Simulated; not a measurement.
# SmHg3O: one candidate of a structure search, part 4 of 4

Aim: relax a trial structure of SmHg3O and see where it ends.

DFT PBE, scalar-relativistic, plane waves, PAW; 4f electrons in the core of a trivalent norm-conserving potential. The steps go on from the part before.

## (5) Full relaxation

The end of the coarse run is made exact in the group found at a tolerance of 0.06 Å and reduced to its primitive cell.

input.yaml reads:

```yaml
crystal:
  lattice:
    - [5.1417293392, 0.0, 0.0]
    - [-2.5708646696, 4.4528682271, 0.0]
    - [0.0, 0.0, 7.415055858]
  atoms:
    - { symbol: Sm, position: [0.0, 0.0, 0.1045972922] }
    - { symbol: Hg, position: [0.0, 0.0, 0.5415698765] }
    - { symbol: Hg, position: [0.3333333333, 0.6666666667, 0.2930907209] }
    - { symbol: Hg, position: [0.6666666667, 0.3333333333, 0.2930907209] }
    - { symbol: O, position: [0.0, 0.0, 0.8379854294] }
basis:
  ecutwfc: 690
kpoints:
  mp_grid: { grid: [12, 12, 6] }
hamiltonian:
  xc: pbe
  pseudopotentials:
    kind: paw
    paw: { Sm: "pseudopotentials/pbe/nc/lanthanide_3plus/Sm.nc.paw" }
scf:
  occupations: { method: gaussian, width: 0.1 }
output:
  forces: true
  stress: true
  eigenvalues: true
relax:
  adjacent_minimum: "off"
  f_tol: 0.01
  max_steps: 80
  cell: { stress_tol: 0.05 }
```

Run with:

```sh
$ dft run input.yaml --threads 1 --pin off --max-ram 2560MiB --backend cpu --events-out ev --progress --plain --runs-dir out
```

What it wrote:

```text
Warning: RAYON_NUM_THREADS=1 ignored (pool sized by the plan → 1); use --threads N
Sm: read from a norm-conserving record beside PAW files; such a site has no one-centre terms, and under a hybrid no exact exchange with its core (scaled_semilocal), whatever hamiltonian.pseudopotentials.frozen_core_exchange says
Engine: dft, aarch64-unknown-linux-gnu
Pseudopotentials: kind: paw
Pseudopotential: Sm, nc, valence charge 11, recommended cutoff 680.284656 eV (normal), <dir>
Pseudopotential: Hg, paw, valence charge 20, recommended cutoff 420 eV (normal), Hg.paw
Pseudopotential: O, paw, valence charge 6, recommended cutoff 420 eV (normal), O.paw
Functional definition: PBE
  parameter kappa = 0.804
  parameter beta = 0.06672455060314922
  exchange = pbe_x(kappa = kappa, mu = beta*pi^2/3)
  correlation = pbe_c(beta = beta)
Crystal: 5 atoms, lattice volume = 169.771 Å³
Basis set: ecut = 690 eV, 6931 PW (Γ), exchange–correlation on 90×90×128 points (8 copies of the dense FFT grid, shifted against one another)
Bands: 47, of which v1, the nominal top of the filled ones, is band 39 counted from 1 (38 counted from 0)
Symmetry: 12 space group operations
Space group: P6mm (ITA 183), of the structure as read, at distance tolerance 5.5e-5 Å
k-points: 76 of 864 (time reversal used)
Non-local potential: Sm, projectors of the file, l = 0: 2, l = 1: 2, l = 2: 2, l = 3: 1
Non-local potential: Hg, projectors of the file, l = 0: 3, l = 1: 2, l = 2: 2, l = 3: 1
Non-local potential: O, projectors of the file, l = 0: 2, l = 1: 2, l = 2: 1
PAW form: soft (Blöchl's): semilocal exchange-correlation on the pseudo side does not see the compensation charge
PAW one-centre angular grid: Hg, 590 points (default); XC on 64 Gauss nodes
PAW one-centre angular grid: O, 110 points (default); XC on 64 Gauss nodes
Initial density: superposition of atomic densities (chi_scale 0.1, normalization cell, long waves kept (reshape's long-wave potential 0.42 eV rms))
Initial wavefunctions: pseudopotential atomic-orbital guess
Functional: x = pbe(κ = 0.804, μ = 0.2195149727645171), c = pbe(β = 0.06672455060314922)
SCF iter   1: F=—  HF=-43103.375930 eV  |F-HF|=—  |Δ(HF+E_count)|=         —  Δρ=9.45e-2  dr2=3.61e1  ethr=3.10e-3  ⟨swp⟩=7.6  Hψ=14868  notcnv=0
preconditioner: auto → LDOS  [metal: Δε(μ)=0.026 eV  Ē_g=10.392 eV  σ=0.100 eV  W_gap=0.14  n_scr=34 (ndim 8)  ℏωp=20.4 eV  f_vac=0.256  D(μ)=2.05/eV (n_scr^D=8)  β→1.0]
SCF iter   2: F=—  HF=-43100.959308 eV  |F-HF|=—  |Δ(HF+E_count)|=    2.42e0  Δρ=5.54e-2  dr2=9.51e0  ethr=3.10e-3  ⟨swp⟩=4.2  Hψ=8959  notcnv=0  defer=230
SCF iter   3: F=—  HF=-43098.852288 eV  |F-HF|=—  |Δ(HF+E_count)|=    2.11e0  Δρ=1.85e-2  dr2=6.51e-1  ethr=3.10e-3  ⟨swp⟩=3.3  Hψ=7465  notcnv=0  defer=256
SCF iter   4: F=—  HF=-43098.691934 eV  |F-HF|=—  |Δ(HF+E_count)|=   1.60e-1  Δρ=4.34e-3  dr2=5.94e-2  ethr=8.45e-4  ⟨swp⟩=2.1  Hψ=6284  notcnv=0  defer=257
SCF iter   5: F=—  HF=-43098.690518 eV  |F-HF|=—  |Δ(HF+E_count)|=   1.42e-3  Δρ=2.09e-3  dr2=9.42e-3  ethr=7.71e-5  ⟨swp⟩=2.0  Hψ=5443  notcnv=0  defer=257
SCF iter   6: F=—  HF=-43098.689815 eV  |F-HF|=—  |Δ(HF+E_count)|=   7.03e-4  Δρ=1.10e-3  dr2=4.32e-3  ethr=1.22e-5  ⟨swp⟩=2.0  Hψ=5996  notcnv=0  defer=257
SCF iter   7: F=—  HF=-43098.689114 eV  |F-HF|=—  |Δ(HF+E_count)|=   7.01e-4  Δρ=4.82e-4  dr2=8.09e-4  ethr=5.61e-6  ⟨swp⟩=2.0  Hψ=4942  notcnv=0  defer=257
SCF iter   8: F=—  HF=-43098.689013 eV  |F-HF|=—  |Δ(HF+E_count)|=   1.00e-4  Δρ=1.58e-4  dr2=6.40e-5  ethr=1.05e-6  ⟨swp⟩=2.6  Hψ=5079  notcnv=0  defer=257
SCF iter   9: F=—  HF=-43098.688995 eV  |F-HF|=—  |Δ(HF+E_count)|=   1.84e-5  Δρ=5.21e-5  dr2=9.71e-6  ethr=8.31e-8  ⟨swp⟩=2.4  Hψ=5634  notcnv=0  defer=254
SCF iter  10: F=—  HF=-43098.688993 eV  |F-HF|=—  |Δ(HF+E_count)|=   2.23e-6  Δρ=1.21e-5  dr2=2.51e-7  ethr=1.26e-8  ⟨swp⟩=2.0  Hψ=4866  notcnv=0  defer=254
SCF iter  11: F=-43098.688993 eV  HF=-43098.688993 eV  |F-HF|=1.49e-8  |Δ(HF+E_count)|=   2.16e-8  Δρ=4.18e-6  dr2=3.33e-8  ethr=1.30e-10  ⟨swp⟩=14.1  Hψ=19233  notcnv=0
SCF 1 converged in 11 iterations: F = -43098.688993 eV  dr2 = 3.33e-8
relax step   1: F+E_penalty+E_count = -43098.68899254 eV  Δ(F+E_penalty+E_count) = +0.000e0 eV  max|allowed force component| = 5.027e-2 eV/Å  Δτ_max = 0.0000 Å  P = +0.062 GPa  Ω = 169.771 Å³  (11 SCF iters, dr2 threshold 1.00e-7 eV, accepted)
Crystal: 5 atoms, lattice volume = 170.007 Å³
Basis set: ecut = 690 eV, 6979 PW (Γ), exchange–correlation on 90×90×128 points (8 copies of the dense FFT grid, shifted against one another)
Initial density: handed on by an earlier stage of this run
Initial wavefunctions: those handed on with the density
iter 1 solved again at ethr=8.81e-7 eV; its pass at ethr=3.10e-3 eV (dr2=6.79e-4 eV) is discarded
SCF iter   1: F=—  HF=-43098.689425 eV  |F-HF|=—  |Δ(HF+E_count)|=         —  Δρ=5.05e-4  dr2=4.38e-4  ethr=8.81e-7  ⟨swp⟩=3.0  Hψ=17822  notcnv=0
preconditioner: auto → LDOS  [metal: Δε(μ)=0.018 eV  Ē_g=11.031 eV  σ=0.100 eV  W_gap=0.10  n_scr=34 (ndim 8)  ℏωp=20.3 eV  f_vac=0.291  D(μ)=2.66/eV (n_scr^D=20)  β→1.0]
SCF iter   2: F=—  HF=-43098.689365 eV  |F-HF|=—  |Δ(HF+E_count)|=   6.03e-5  Δρ=2.42e-4  dr2=1.17e-4  ethr=5.69e-7  ⟨swp⟩=2.7  Hψ=5602  notcnv=0
SCF iter   3: F=—  HF=-43098.689332 eV  |F-HF|=—  |Δ(HF+E_count)|=   3.24e-5  Δρ=1.17e-4  dr2=3.24e-5  ethr=1.52e-7  ⟨swp⟩=3.0  Hψ=6157  notcnv=0
SCF iter   4: F=—  HF=-43098.689325 eV  |F-HF|=—  |Δ(HF+E_count)|=   7.21e-6  Δρ=4.02e-5  dr2=4.07e-6  ethr=4.20e-8  ⟨swp⟩=2.1  Hψ=5000  notcnv=0
SCF iter   5: F=—  HF=-43098.689324 eV  |F-HF|=—  |Δ(HF+E_count)|=   9.02e-7  Δρ=1.39e-5  dr2=3.88e-7  ethr=5.29e-9  ⟨swp⟩=2.0  Hψ=5213  notcnv=0
SCF iter   6: F=-43098.689324 eV  HF=-43098.689324 eV  |F-HF|=2.18e-10  |Δ(HF+E_count)|=   8.33e-8  Δρ=2.37e-6  dr2=1.19e-8  ethr=2.05e-10  ⟨swp⟩=6.8  Hψ=14819  notcnv=0
SCF 2 converged in 6 iterations: F = -43098.689324 eV  dr2 = 1.19e-8
relax step   2: F+E_penalty+E_count = -43098.68932417 eV  Δ(F+E_penalty+E_count) = -3.316e-4 eV  max|allowed force component| = 5.610e-2 eV/Å  Δτ_max = 0.0091 Å  P = +0.073 GPa  Ω = 170.007 Å³  energy of the carried Pulay correction = -1.695e-6 eV  (6 SCF iters, dr2 threshold 1.58e-7 eV, accepted)
Crystal: 5 atoms, lattice volume = 170.488 Å³
Basis set: ecut = 690 eV, 7003 PW (Γ), exchange–correlation on 90×90×128 points (8 copies of the dense FFT grid, shifted against one another)
iter 1 solved again at ethr=3.72e-7 eV; its pass at ethr=3.10e-3 eV (dr2=2.86e-4 eV) is discarded
SCF iter   1: F=—  HF=-43098.689775 eV  |F-HF|=—  |Δ(HF+E_count)|=         —  Δρ=3.45e-4  dr2=3.52e-4  ethr=3.72e-7  ⟨swp⟩=3.0  Hψ=17296  notcnv=0
preconditioner: auto → LDOS  [metal: Δε(μ)=0.012 eV  Ē_g=11.023 eV  σ=0.100 eV  W_gap=0.07  n_scr=34 (ndim 8)  ℏωp=20.3 eV  f_vac=0.291  D(μ)=2.68/eV (n_scr^D=20)  β→1.0]
SCF iter   2: F=—  HF=-43098.689729 eV  |F-HF|=—  |Δ(HF+E_count)|=   4.61e-5  Δρ=2.52e-4  dr2=1.24e-4  ethr=3.72e-7  ⟨swp⟩=2.0  Hψ=5285  notcnv=0
SCF iter   3: F=—  HF=-43098.689663 eV  |F-HF|=—  |Δ(HF+E_count)|=   6.57e-5  Δρ=8.68e-5  dr2=1.87e-5  ethr=1.61e-7  ⟨swp⟩=3.0  Hψ=6196  notcnv=0
SCF iter   4: F=—  HF=-43098.689659 eV  |F-HF|=—  |Δ(HF+E_count)|=   4.24e-6  Δρ=2.35e-5  dr2=1.63e-6  ethr=2.43e-8  ⟨swp⟩=2.1  Hψ=5296  notcnv=0
SCF iter   5: F=-43098.689659 eV  HF=-43098.689659 eV  |F-HF|=3.21e-8  |Δ(HF+E_count)|=   3.02e-7  Δρ=6.80e-6  dr2=9.66e-8  ethr=2.55e-10  ⟨swp⟩=5.6  Hψ=16150  notcnv=0
SCF 3 converged in 5 iterations: F = -43098.689659 eV  dr2 = 9.66e-8
relax step   3: F+E_penalty+E_count = -43098.68965892 eV  Δ(F+E_penalty+E_count) = -3.348e-4 eV  max|allowed force component| = 1.087e-2 eV/Å  Δτ_max = 0.0071 Å  P = +0.001 GPa  Ω = 170.488 Å³  energy of the carried Pulay correction = -5.143e-6 eV  (5 SCF iters, dr2 threshold 1.97e-7 eV, accepted)
Crystal: 5 atoms, lattice volume = 170.519 Å³
iter 1 solved again at ethr=1.89e-8 eV; its pass at ethr=3.10e-3 eV (dr2=1.45e-5 eV) is discarded
SCF iter   1: F=—  HF=-43098.689681 eV  |F-HF|=—  |Δ(HF+E_count)|=         —  Δρ=1.03e-4  dr2=1.43e-5  ethr=1.89e-8  ⟨swp⟩=3.0  Hψ=14049  notcnv=0
preconditioner: auto → LDOS  [metal: Δε(μ)=0.012 eV  Ē_g=11.018 eV  σ=0.100 eV  W_gap=0.07  n_scr=34 (ndim 8)  ℏωp=20.3 eV  f_vac=0.291  D(μ)=2.68/eV (n_scr^D=20)  β→1.0]
SCF iter   2: F=—  HF=-43098.689666 eV  |F-HF|=—  |Δ(HF+E_count)|=   1.45e-5  Δρ=7.07e-5  dr2=7.13e-6  ethr=1.86e-8  ⟨swp⟩=3.0  Hψ=5698  notcnv=0
SCF iter   3: F=—  HF=-43098.689679 eV  |F-HF|=—  |Δ(HF+E_count)|=   1.28e-5  Δρ=9.15e-6  dr2=1.67e-7  ethr=9.27e-9  ⟨swp⟩=3.0  Hψ=5453  notcnv=0
SCF iter   4: F=—  HF=-43098.689679 eV  |F-HF|=—  |Δ(HF+E_count)|=   3.09e-8  Δρ=2.82e-6  dr2=1.35e-8  ethr=2.17e-10  ⟨swp⟩=2.0  Hψ=5543  notcnv=0
SCF iter   5: F=-43098.689679 eV  HF=-43098.689679 eV  |F-HF|=9.75e-10  |Δ(HF+E_count)|=   2.14e-9  Δρ=8.04e-7  dr2=1.78e-9  ethr=9.58e-12  ⟨swp⟩=5.9  Hψ=13706  notcnv=0
SCF 4 converged in 5 iterations: F = -43098.689679 eV  dr2 = 1.78e-9
relax step   4: F+E_penalty+E_count = -43098.68967912 eV  Δ(F+E_penalty+E_count) = -2.020e-5 eV  max|allowed force component| = 6.798e-3 eV/Å  Δτ_max = 0.0011 Å  P = +0.002 GPa  Ω = 170.519 Å³  energy of the carried Pulay correction = -5.363e-6 eV  (5 SCF iters, dr2 threshold 7.38e-9 eV, accepted)
Initial wavefunctions: pseudopotential atomic-orbital guess (no wavefunctions were taken with the density)
iter 1 solved again at ethr=6.59e-8 eV; its pass at ethr=3.10e-3 eV (dr2=5.08e-5 eV) is discarded
SCF iter   1: F=—  HF=-43098.689460 eV  |F-HF|=—  |Δ(HF+E_count)|=         —  Δρ=2.22e-5  dr2=1.47e-8  ethr=6.59e-8  ⟨swp⟩=5.0  Hψ=25970  notcnv=0
preconditioner: auto → LDOS  [metal: Δε(μ)=0.012 eV  Ē_g=11.018 eV  σ=0.100 eV  W_gap=0.07  n_scr=34 (ndim 8)  ℏωp=20.3 eV  f_vac=0.291  D(μ)=2.69/eV (n_scr^D=20)  β→1.0]
SCF iter   2: F=—  HF=-43098.689683 eV  |F-HF|=—  |Δ(HF+E_count)|=   2.24e-4  Δρ=2.35e-6  dr2=5.76e-9  ethr=1.91e-11  ⟨swp⟩=3.8  Hψ=9051  notcnv=0
SCF iter   3: F=—  HF=-43098.689683 eV  |F-HF|=—  |Δ(HF+E_count)|=   7.19e-8  Δρ=9.88e-7  dr2=8.49e-10  ethr=7.48e-12  ⟨swp⟩=2.0  Hψ=5510  notcnv=0
SCF iter   4: F=—  HF=-43098.689683 eV  |F-HF|=—  |Δ(HF+E_count)|=   8.67e-8  Δρ=2.47e-7  dr2=8.60e-11  ethr=1.10e-12  ⟨swp⟩=3.0  Hψ=5490  notcnv=0
SCF iter   5: F=-43098.689683 eV  HF=-43098.689683 eV  |F-HF|=5.89e-10  |Δ(HF+E_count)|=  7.42e-10  Δρ=1.28e-7  dr2=2.69e-11  ethr=1.00e-12  ⟨swp⟩=7.1  Hψ=14503  notcnv=0
SCF 5 converged in 5 iterations: F = -43098.689683 eV  dr2 = 2.69e-11
relax step   5: F+E_penalty+E_count = -43098.68968314 eV  Δ(F+E_penalty+E_count) = -4.018e-6 eV  max|allowed force component| = 6.785e-3 eV/Å  Δτ_max = 0.0000 Å  P = +0.002 GPa  Ω = 170.519 Å³  stress off target by 8.65e-3 GPa  SCF on the basis re-selected at this cell (its energy is not comparable with the rows above)  (5 SCF iters)
basis re-selected at this cell: Δ(F+E_penalty+E_count) = -4.018e-6 eV, ΔP = +0.000 GPa vs the last step (what re-selecting the basis moved, of the pressure what is left beyond the Pulay correction that the steps carried, after the strain that the cell walked since its last selection, with what the two solves' SCF thresholds leave and, on support functions, any second-order correction that the steps lacked; it is no measure of the basis error at this ecutwfc). This SCF's stress stands 8.65e-3 GPa from its target on what of the cell is left free (relax.cell.stress_tol is 5.00e-2 GPa) and its largest allowed force component is 6.78e-3 eV/Å (relax.f_tol is 1.00e-2 eV/Å): within both
SCF converged after 5 iterations
Free energy (F): -43098.689683 eV
Harris-Foulkes:  -43098.689683 eV  (|F-HF|=5.89e-10)
Internal energy: -43098.676255 eV  (E = F + TS)
E sigma→0 (E₀):  -43098.682969 eV
Entropy (-TS):   -0.013428 eV (-2.686 meV/atom)
Fermi energy:    7.087043 eV
--- Per-component energies (eV) ---
  E_band       = -1769.840535
  E_kinetic    = 2245.273464
  E_local      = -13996.057096  (includes V_loc(G=0)·N_el)
  E_nonlocal   = 296.548100
  E_hartree    = 6056.417382
  E_xc         = -1006.773297
  E_vxc        = -1067.571664  (∫ρ·V_xc dr)
  E_paw        = -29990.886193  (= ΣΔE_a)
  E_vpaw       = -1360.869222  (= ΣTr[D̂ρ^β])
  E_aug_tail   = 0.000597  (compensation charges beyond the density's cutoff)
  E_ewald      = -6703.199211
  E_smearing   = -0.013428  (= −TS)
  E_closure    = -0.000000  (closes the sum)
  Σ components = -43098.689683   (vs F -43098.689683, Δ=0.00e0)
--- Forces (eV/Å), atoms counted from 1 ---
  atom   1  Sm     0.00000000     0.00000000     0.00269174
  atom   2  Hg     0.00000000    -0.00000000    -0.00262390
  atom   3  Hg    -0.00000000    -0.00000000    -0.00342636
  atom   4  Hg    -0.00000000     0.00000000    -0.00342636
  atom   5  O      0.00000000     0.00000000     0.00678495
  max |Σ_I F_I| component: 6.14e-8 eV/Å
--- Stress (GPa, compression-positive) ---
       -0.001774       0.000000      -0.000000
       -0.000000      -0.001774       0.000000
       -0.000000       0.000000       0.008646
  P = ⅓ Tr σ = 0.0017 GPa (0.017 kbar)
--- Band table (eV; the first three rows and the last of 76) ---
  k-point 0: bands = ["-108.2090", "-108.2068", "-107.1948", "-56.6583", "-56.6583", "-56.6335", "-56.6274", "-56.6221", "-56.6221", "-55.6600", "-55.6600", "-55.6156", "-34.0485", "-14.3010", "-13.5793", "-13.5793", "-8.8883", "-1.0055", "-0.4170", "-0.4170", "-0.3405", "-0.3405", "-0.2003", "-0.2003", "0.2415", "0.2415", "0.3475", "0.3717", "0.8361", "0.9542", "0.9542", "1.0199", "1.0199", "3.3711", "4.7544", "4.8216", "4.8216", "7.2778", "7.3901", "7.3901", "8.4518", "9.5924", "9.5924", "11.0335", "12.3205", "12.3205", "12.7606"]
  k-point 1: bands = ["-108.2090", "-108.2068", "-107.1948", "-56.6583", "-56.6583", "-56.6335", "-56.6274", "-56.6221", "-56.6221", "-55.6600", "-55.6600", "-55.6156", "-34.0485", "-14.3037", "-13.5793", "-13.5793", "-8.8739", "-1.0196", "-0.4172", "-0.4172", "-0.3405", "-0.3405", "-0.1973", "-0.1973", "0.2408", "0.2408", "0.3476", "0.3761", "0.7368", "0.9544", "0.9544", "1.0204", "1.0204", "3.2552", "4.7994", "4.7994", "5.1102", "7.2795", "7.3910", "7.3910", "8.4835", "9.6962", "9.6962", "11.0978", "12.2999", "12.2999", "12.5971"]
  k-point 2: bands = ["-108.2090", "-108.2068", "-107.1948", "-56.6583", "-56.6583", "-56.6335", "-56.6274", "-56.6221", "-56.6221", "-55.6600", "-55.6600", "-55.6156", "-34.0485", "-14.3089", "-13.5793", "-13.5793", "-8.8449", "-1.0510", "-0.4175", "-0.4175", "-0.3405", "-0.3405", "-0.1913", "-0.1913", "0.2393", "0.2393", "0.3477", "0.3876", "0.5550", "0.9549", "0.9549", "1.0213", "1.0213", "3.1150", "4.7560", "4.7560", "5.7437", "7.2830", "7.3928", "7.3928", "8.6192", "9.9325", "9.9325", "10.9866", "12.2563", "12.2563", "12.2599"]
  k-point 75: bands = ["-108.2079", "-108.2079", "-107.1948", "-56.6614", "-56.6402", "-56.6402", "-56.6304", "-56.6304", "-56.6190", "-55.6600", "-55.6600", "-55.6156", "-34.0480", "-14.3076", "-13.5923", "-13.5923", "-8.8256", "-0.9922", "-0.6661", "-0.6661", "-0.5289", "-0.0907", "-0.0907", "0.1843", "0.1843", "0.3783", "0.4184", "0.7816", "0.7816", "0.8125", "0.9901", "0.9901", "2.6681", "2.6681", "2.8693", "4.7149", "4.7149", "5.5120", "8.0591", "8.0591", "8.2585", "10.1425", "10.1425", "10.9794", "11.2292", "11.2292", "12.5034"]
--- Relaxed structure (4 steps of the walk, 4 accepted, 1 SCFs on fresh bases) ---
  F+E_penalty+E_count = -43098.68968314 eV   max|allowed force component| = 6.785e-3 eV/Å   (the final SCF, on the basis selected at the relaxed cell)
  cell:  # Å, volume = 170.5185 Å³
    - [5.15875611619355, -3.1505866455419086e-19, -1.042329955876199e-19]
    - [-2.579378058096775, 4.467613848551962, 5.2116497793810144e-20]
    - [-1.5031780818159726e-19, -1.1820845163486612e-34, 7.3986246413136945]
  atoms:
    - { symbol: Sm, position: [-2.691631740984653e-20, -1.4597363386424632e-35, 0.10560596763978707] }
    - { symbol: Hg, position: [-1.2178651797153989e-21, 1.2434791032880246e-35, 0.541615515384289] }
    - { symbol: Hg, position: [0.3333333333333332, 0.6666666666666666, 0.29249874681394333] }
    - { symbol: Hg, position: [0.6666666666666669, 0.3333333333333333, 0.29249874681394333] }
    - { symbol: O, position: [-3.4592552402889586e-21, -2.0003794270285613e-35, 0.8381150632480371] }
```

Wall time 9.2 min (1 thread of Arm Neoverse V2, shared host); peak memory 1.1 GiB.

The steps of the relaxation:

| step | energy from step 1 (eV/cell) | largest force component (eV/Å) | pressure (GPa) | volume (Å³) |
| --- | --- | --- | --- | --- |
| 1 | 0.0000 | 0.0503 | 0.06 | 169.77 |
| 2 | -0.0003 | 0.0561 | 0.07 | 170.01 |
| 3 | -0.0007 | 0.0109 | 0.00 | 170.49 |
| 4 | -0.0007 | 0.0068 | 0.00 | 170.52 |
| 5 | -0.0007 | 0.0068 | 0.00 | 170.52 |

Step 1 is the start. Step 5 repeats the geometry before it on a plane-wave basis chosen anew for that cell, so its energy need not be comparable with the rows above.

|  | before | after | change |
| --- | --- | --- | --- |
| a (Å) | 5.142 | 5.159 | +0.3 % |
| b (Å) | 5.142 | 5.159 | +0.3 % |
| c (Å) | 7.415 | 7.399 | -0.2 % |
| volume (Å³/atom) | 33.95 | 34.10 | +0.4 % |
| shortest distance (Å) | 1.977 | 1.979 | +0.1 % |
| space group (0.01 Å) | P6mm | P6mm | same |

Forces and stress were held to the start's 12 operations: a distortion of lower symmetry was not tested.

## (6) What came out

This closing draws on all 4 parts. Changes of volume or cell count from the first structure of part 1.

| quantity | value |
| --- | --- |
| symmetry at the end (tolerance 0.05 Å) | space group P6mm (No. 183) |
| conventional cell | a = 5.159 Å, b = 5.159 Å, c = 7.399 Å, α = 90.00°, β = 90.00°, γ = 120.00° |
| volume | 34.10 Å³/atom |
| energy over the elements (uncorrected; H, N, O, F and Cl as molecules) | -0.63 eV/atom |
| gap on the mesh | none (metal) |

In words: The space group P6mm (No. 183) is kept, and the volume per atom grows by 39.5 % from the first guess. A negative formation energy is needed for stability but isn't enough; other structures and compounds were not set against it here. No finished test with a distortion of lower symmetry is shown, so the end may be a saddle point. Spin-orbit coupling is left out for Hg, Sm. Spin polarisation is off in the runs that give these values; a magnetic solution could lie lower. The lanthanide's 4f electrons sit in the core of its potential, so it is trivalent by construction and shows no f bands or moments.
